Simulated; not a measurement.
# interstitial C in Zn: molecular dynamics, part 3 of 3

The plan is to see whether the interstitial stays in its void or moves on. The start is relaxed first. Runs: 70 steps of 1 fs at constant energy, with velocities drawn for 1200 K; 110 steps of 1 fs at constant energy, with velocities drawn for 840 K. The host cell (hcp) has 12 atoms; the extra atom is the last.

DFT PBE, plane waves, PAW, scalar-relativistic, no spin polarisation. Earlier steps stand in the parts before.

**10. Frames from the trajectory**

Extended XYZ, with forces in eV/Å:

```xyz
13
Lattice="5.320 0.000 0.000 -3.990 6.911 0.000 0.000 0.000 4.937" Properties=species:S:1:pos:R:3:forces:R:3 pbc="T T T" time_fs=14.0 T=769 dE=0.1102
Zn    0.084    0.281    0.313    0.337    1.002   -1.187
Zn   -0.055    1.529    2.830   -0.813    0.672    0.573
Zn   -1.367    2.350    0.424    0.567   -0.558   -0.654
Zn   -1.277    3.806    2.415   -0.721    0.048    0.868
Zn   -2.526    4.488   -0.005   -0.073    0.540   -0.194
Zn   -2.913    6.440    2.654    0.872   -1.394    0.218
Zn    2.890   -0.141   -0.358   -0.466    0.754   -0.099
Zn    2.652    1.591    2.596    0.026   -0.009    0.020
Zn    1.495    2.299   -0.061   -0.271   -0.381   -0.434
Zn    1.167    3.517    2.181    0.687    1.063    0.211
Zn    0.107    4.487   -0.317   -0.164   -0.245   -0.195
Zn   -0.299    6.229    2.149   -0.293    0.121    0.403
C     1.305    5.470    1.172    0.312   -1.612    0.469
13
Lattice="5.320 0.000 0.000 -3.990 6.911 0.000 0.000 0.000 4.937" Properties=species:S:1:pos:R:3:forces:R:3 pbc="T T T" time_fs=28.0 T=784 dE=0.0862
Zn    0.051    0.265    0.294    0.461   -0.214   -0.196
Zn   -0.061    1.558    2.835   -0.848    0.503    0.351
Zn   -1.332    2.355    0.368    0.559   -0.537   -0.365
Zn   -1.268    3.783    2.429   -0.834    0.095    0.720
Zn   -2.491    4.511   -0.080    0.079    0.508   -0.116
Zn   -3.006    6.431    2.754    1.080   -1.185    0.257
Zn    2.901   -0.149   -0.346   -0.542    0.810   -0.215
Zn    2.621    1.613    2.588    0.189   -0.406   -0.153
Zn    1.559    2.299   -0.113   -0.517   -0.453   -0.102
Zn    1.154    3.529    2.188    0.675    0.011    0.566
Zn    0.159    4.496   -0.244   -0.226   -0.166   -0.156
Zn   -0.353    6.220    2.117    0.189    0.130    0.053
C     1.453    5.271    1.341   -0.267    0.904   -0.644
13
Lattice="5.320 0.000 0.000 -3.990 6.911 0.000 0.000 0.000 4.937" Properties=species:S:1:pos:R:3:forces:R:3 pbc="T T T" time_fs=41.0 T=685 dE=0.2410
Zn    0.032    0.248    0.269    0.599   -0.349    0.239
Zn   -0.088    1.598    2.849   -0.620   -0.033    0.108
Zn   -1.286    2.346    0.307    0.422   -0.285   -0.073
Zn   -1.281    3.764    2.461   -0.806    0.203    0.413
Zn   -2.458    4.545   -0.152    0.078    0.303    0.194
Zn   -3.065    6.393    2.853    0.935   -0.660    0.060
Zn    2.896   -0.135   -0.341   -0.491    0.794   -0.270
Zn    2.596    1.623    2.577    0.285   -0.676   -0.403
Zn    1.606    2.289   -0.163   -0.622   -0.322    0.291
Zn    1.158    3.541    2.209    0.326   -0.797    0.815
Zn    0.201    4.500   -0.180   -0.247   -0.102   -0.102
Zn   -0.400    6.215    2.089    0.359    0.126   -0.004
C     1.564    5.192    1.415   -0.217    1.797   -1.268
13
Lattice="5.320 0.000 0.000 -3.990 6.911 0.000 0.000 0.000 4.937" Properties=species:S:1:pos:R:3:forces:R:3 pbc="T T T" time_fs=55.0 T=766 dE=0.1151
Zn    0.027    0.221    0.249    0.517    0.064    0.482
Zn   -0.133    1.639    2.867   -0.284   -0.665   -0.126
Zn   -1.225    2.329    0.239    0.159    0.111    0.283
Zn   -1.317    3.750    2.506   -0.575    0.300    0.035
Zn   -2.420    4.589   -0.224    0.103   -0.235    0.628
Zn   -3.102    6.333    2.961    0.701   -0.171   -0.520
Zn    2.879   -0.098   -0.342   -0.323    0.754   -0.305
Zn    2.577    1.615    2.553    0.305   -0.729   -0.695
Zn    1.639    2.268   -0.210   -0.587   -0.013    0.697
Zn    1.174    3.540    2.250    0.499    0.842   -0.115
Zn    0.239    4.501   -0.115   -0.285   -0.180   -0.106
Zn   -0.440    6.213    2.060    0.342    0.054    0.109
C     1.641    5.332    1.324   -0.570   -0.131   -0.365
13
Lattice="5.320 0.000 0.000 -3.990 6.911 0.000 0.000 0.000 4.937" Properties=species:S:1:pos:R:3:forces:R:3 pbc="T T T" time_fs=69.0 T=574 dE=0.4134
Zn    0.037    0.198    0.242    0.162    1.393    0.206
Zn   -0.187    1.662    2.881    0.141   -0.997   -0.436
Zn   -1.159    2.315    0.179   -0.165    0.451    0.617
Zn   -1.370    3.744    2.553   -0.221    0.313   -0.344
Zn   -2.378    4.627   -0.278    0.156   -0.767    1.183
Zn   -3.120    6.268    3.051    0.271    0.056   -1.712
Zn    2.852   -0.039   -0.352   -0.078    0.650   -0.215
Zn    2.567    1.587    2.509    0.135   -0.561   -0.832
Zn    1.656    2.248   -0.237   -0.475    0.255    0.842
Zn    1.203    3.558    2.291    0.317    1.111   -0.315
Zn    0.269    4.497   -0.052   -0.436   -0.365   -0.237
Zn   -0.471    6.213    2.033    0.317   -0.088    0.193
C     1.642    5.461    1.184   -0.125   -1.450    1.051
13
Lattice="5.320 0.000 0.000 -3.990 6.911 0.000 0.000 0.000 4.937" Properties=species:S:1:pos:R:3:forces:R:3 pbc="T T T" time_fs=82.0 T=549 dE=0.4522
Zn    0.051    0.208    0.242    0.207    0.821    0.607
Zn   -0.233    1.659    2.883    0.538   -0.975   -0.766
Zn   -1.102    2.313    0.139   -0.471    0.622    0.879
Zn   -1.424    3.746    2.587    0.132    0.173   -0.608
Zn   -2.336    4.642   -0.297    0.147   -0.840    1.722
Zn   -3.129    6.209    3.093    0.026    0.419   -2.200
Zn    2.825    0.032   -0.366    0.142    0.371   -0.089
Zn    2.560    1.547    2.448   -0.194   -0.258   -0.770
Zn    1.658    2.235   -0.241   -0.365    0.427    0.664
Zn    1.237    3.603    2.320    0.012    0.527   -0.096
Zn    0.285    4.484   -0.001   -0.664   -0.442   -0.498
Zn   -0.491    6.210    2.013    0.358   -0.175    0.124
C     1.620    5.407    1.180    0.131   -0.670    1.032
13
Lattice="5.320 0.000 0.000 -3.990 6.911 0.000 0.000 0.000 4.937" Properties=species:S:1:pos:R:3:forces:R:3 pbc="T T T" time_fs=96.0 T=601 dE=0.3703
Zn    0.073    0.239    0.259    0.405   -0.484    0.912
Zn   -0.268    1.628    2.864    0.719   -0.709   -0.863
Zn   -1.054    2.328    0.121   -0.694    0.557    0.925
Zn   -1.479    3.753    2.608    0.465   -0.074   -0.724
Zn   -2.287    4.638   -0.270   -0.081   -0.368    1.907
Zn   -3.137    6.157    3.079    0.095    0.782   -1.556
Zn    2.799    0.118   -0.385    0.336   -0.104   -0.035
Zn    2.548    1.496    2.360   -0.523    0.116   -0.572
Zn    1.651    2.233   -0.227   -0.302    0.619    0.279
Zn    1.275    3.662    2.352   -0.500   -1.115    0.767
Zn    0.285    4.459    0.041   -0.494   -0.113   -0.554
Zn   -0.503    6.203    1.995    0.445   -0.259    0.006
C     1.613    5.263    1.312    0.130    1.152   -0.492
13
Lattice="5.320 0.000 0.000 -3.990 6.911 0.000 0.000 0.000 4.937" Properties=species:S:1:pos:R:3:forces:R:3 pbc="T T T" time_fs=110.0 T=706 dE=0.2073
Zn    0.106    0.259    0.300    0.366   -0.637    0.534
Zn   -0.283    1.577    2.822    0.581   -0.347   -0.520
Zn   -1.025    2.358    0.128   -0.745    0.171    0.642
Zn   -1.521    3.758    2.608    0.686   -0.264   -0.534
Zn   -2.240    4.622   -0.190   -0.396    0.126    1.390
Zn   -3.141    6.128    3.023    0.539    1.073   -0.089
Zn    2.784    0.202   -0.404    0.474   -0.515   -0.127
Zn    2.521    1.449    2.257   -0.601    0.415   -0.294
Zn    1.635    2.249   -0.205   -0.283    0.800   -0.036
Zn    1.298    3.692    2.404   -0.798   -1.592    0.964
Zn    0.272    4.430    0.068    0.036    0.297   -0.360
Zn   -0.502    6.187    1.977    0.475   -0.344    0.029
C     1.621    5.273    1.369   -0.333    0.819   -1.599
```

On run 2: The temperature starts at 840 K and averages 611 K in the second half, where it ranges from 518 to 766 K. The total energy strays from its start by at most 0.03 meV/atom, under 0.1 % of the mean kinetic energy, so a step of 1 fs is short enough over this time. The farthest move is 0.67 Å against a mean nearest distance of 2.2 Å: a large displacement, and the run is too short to tell whether atoms leave their places. The interstitial C13 strays up to 0.59 Å from where this run began and ends 0.56 Å from it (the host's drift taken out), so it has kept its site.

**11. Results**

What follows sums up all 3 parts.

| quantity | value |
| --- | --- |
| relaxation of the start | 4 moves, 0.940 eV lower |
| run 1: length | 70 steps of 1 fs |
| run 1: temperature, first and last step | 1200 and 576 K |
| run 1: temperature, second half | mean 533 K, from 467 to 686 K |
| run 1: potential energy, second half | +80 meV/atom from this run's first step |
| run 1: largest change of the total energy | 0.04 meV/atom |
| run 1: mean square displacement, second half | Zn 0.069, C 0.038 Å² |
| run 2: length | 110 steps of 1 fs |
| run 2: temperature, first and last step | 840 and 706 K |
| run 2: temperature, second half | mean 611 K, from 518 to 766 K |
| run 2: potential energy, second half | +27 meV/atom from this run's first step |
| run 2: largest change of the total energy | 0.03 meV/atom |
| run 2: mean square displacement, second half | C 0.244, Zn 0.116 Å² |

**Reading.** Mean temperatures of the second halves: 533 K, 611 K. In the last run: the interstitial C13 strays up to 0.59 Å from where this run began and ends 0.56 Å from it (the host's drift taken out), so it has kept its site. A run of 110 fs with 13 atoms shows the motion but fixes no equilibrium value.

Wall time of the runs with 13 atoms in the input: PBE relaxation, 39 s; PBE dynamics run (2 runs), 7.5 to 9.8 min each. They ran on one thread of Intel Xeon Platinum 8488C (Sapphire Rapids). Launch command: `dft run input.yaml --threads 1 --pin off --max-ram 3072MiB --backend cpu --events-out ev --progress --plain --runs-dir out`. The times give a sense of scale, and aren't a controlled comparison. The machines were shared with other jobs. The program was a development build.
